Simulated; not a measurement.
# C3H4O (propargyl alcohol) at B3LYP/6-31G(d) (spherical functions)

Aim: the electronic atomisation energy of C3H4O (propargyl alcohol) at B3LYP/6-31G* (spherical functions), from 4 runs. 

Program for the calculation: unnamed code.

44 further runs of the same task are left out: 44 set aside as unsound or not needed.

## (1) Starting point

The species is C3H4O (8 atoms), meant as a singlet with charge 0. SMILES: `C#CCO`. Geometry: relaxed at PBE0-D4/def2-TZVP. This is one conformer, not always the lowest.

Bond lengths: C1–C2 1.200 Å, C2–C3 1.458 Å, C3–O4 1.410 Å, C1–H5 1.064 Å, C3–H6 1.099 Å, C3–H7 1.093 Å, O4–H8 0.961 Å. Angles: C1–C2–C3 178.1°, C2–C3–O4 113.4°, C2–C1–H5 179.3°, C2–C3–H6 108.8°, C2–C3–H7 109.6°, O4–C3–H6 111.4°, O4–C3–H7 106.3°, C3–O4–H8 108.1°, H6–C3–H7 107.1°.

## (2) A single-point energy at B3LYP/6-31G(d) (spherical functions)

File molecule.yaml:

```yaml
basis:
  gaussian: {orbitals: 6-31G_st_-spherical.json}
crystal:
  periodic: [false, false, false]
  atoms:
    - {symbol: C, position_ang: [-0.636000, 1.383820, -1.088110]}
    - {symbol: C, position_ang: [-0.111980, 0.626580, -0.318250]}
    - {symbol: C, position_ang: [0.516910, -0.328850, 0.585990]}
    - {symbol: O, position_ang: [-0.281560, -1.461500, 0.847500]}
    - {symbol: H, position_ang: [-1.103180, 2.063540, -1.761060]}
    - {symbol: H, position_ang: [1.495600, -0.613620, 0.175390]}
    - {symbol: H, position_ang: [0.700350, 0.146860, 1.552640]}
    - {symbol: H, position_ang: [-0.580130, -1.816820, 0.005890]}
hamiltonian: {xc: {name: B3LYP}}
accuracy: high
output: {orbitals: {seedname: orbitals}}
```

The basis set 6-31G* is read from a file made from the Basis Set Exchange's data (not shown).

Run with:

```console
$ dft run molecule.yaml --threads 1 --pin off --max-ram 3480MiB --events-out events.jsonl --progress --plain --runs-dir runs
```

Output:

```text
Warning: RAYON_NUM_THREADS=1 ignored (pool sized by the plan → 1); use --threads N
Functional definition: B3LYP
  name "B3LYP"
  parameter a0 = 0.2
  parameter ax = 0.72
  parameter ac = 0.81
  exchange = (1 - a0 - ax)*slater_x + ax*b88_x + a0*exact_x
  correlation = (1 - ac)*vwn_rpa_c + ac*lyp_c
1462 factors; integrals over basis functions are off by at most 2.9e-9 eV
mean field evaluation 1: about -5215.2971 eV, gradient 4.8e1 eV
mean field evaluation 2: about -5214.2884 eV, gradient 5.6e1 eV
mean field evaluation 4: about -5220.4525 eV, gradient 1.2e0 eV
mean field evaluation 8: about -5220.4514 eV, gradient 6.1e-2 eV
mean field evaluation 16: about -5220.4515 eV, gradient 1.0e-6 eV
mean field -5220.45145775 eV, -191.8480525234 hartree, gradient 3.1e-8 eV, S^2 0.000000; 0 other end points of the search recorded, 0 dependent functions left out
reference -5220.45148870 eV, -191.8480536607 hartree; 15, 15 occupied and 49, 49 virtual orbitals, 1462 factors
Total energy: -5220.45148870 eV, -191.8480536607 hartree
```

Wall time 2 s (1 thread of Intel Xeon 6975P-C (Granite Rapids), shared host); peak memory 0.19 GiB.

## (3) The C atom at the same level

File run.yaml:

```yaml
crystal:
  periodic: [false, false, false]
  atoms:
    - {symbol: C, position_ang: [0.000000, 0.000000, 0.000000]}
basis:
  gaussian:
    orbitals: 6-31G_st_-spherical.json
magnetization:
  spin_polarized: true
  initial_magnetization: 2
hamiltonian:
  xc: {name: B3LYP}
accuracy: high
```

The basis set 6-31G* is read from a file made from the Basis Set Exchange's data (not shown).

Run the same way, it converges to -37.84469 Eh (log not shown).

## (4) The H atom, same level

File job.yaml:

```yaml
crystal:
  periodic: [false, false, false]
  atoms:
    - {symbol: H, position_ang: [0.000000, 0.000000, 0.000000]}
basis:
  gaussian:
    orbitals: "6-31G*"
magnetization:
  spin_polarized: true
  initial_magnetization: 1
hamiltonian:
  xc: {name: B3LYP}
accuracy: high
```

Run the same way, it converges to -0.50027 Eh (log not shown).

## (5) The O atom at the same level

File input.yaml:

```yaml
crystal:
  periodic: [false, false, false]
  atoms:
    - {symbol: O, position_ang: [0.000000, 0.000000, 0.000000]}
basis:
  gaussian:
    orbitals: 6-31G_st_-spherical.json
total_charge: 0
magnetization:
  spin_polarized: true
  initial_magnetization: 2
hamiltonian:
  xc: {name: B3LYP}
accuracy: high
```

The basis set 6-31G* is read from a file made from the Basis Set Exchange's data (not shown).

Run the same way, it converges to -75.05940 Eh (log not shown).

## (6) What came out

At B3LYP/6-31G* (spherical functions):

| quantity | value |
| --- | --- |
| molecule: total energy | -191.84805 Eh |
| molecule: HOMO energy | -7.26 eV |
| molecule: LUMO energy | 0.80 eV |
| molecule: HOMO–LUMO gap | 8.06 eV |
| C atom: total energy | -37.84469 Eh |
| C atom: ⟨S²⟩ | 2.002 |
| H atom: total energy | -0.50027 Eh |
| H atom: ⟨S²⟩ | 0.750 |
| O atom: total energy | -75.05940 Eh |
| O atom: ⟨S²⟩ | 2.002 |
| electronic atomisation energy | 34.109 eV |

In words: Taking the molecule apart into free atoms costs 34.11 eV (3291 kJ/mol), before zero-point energy and without spin-orbit coupling.
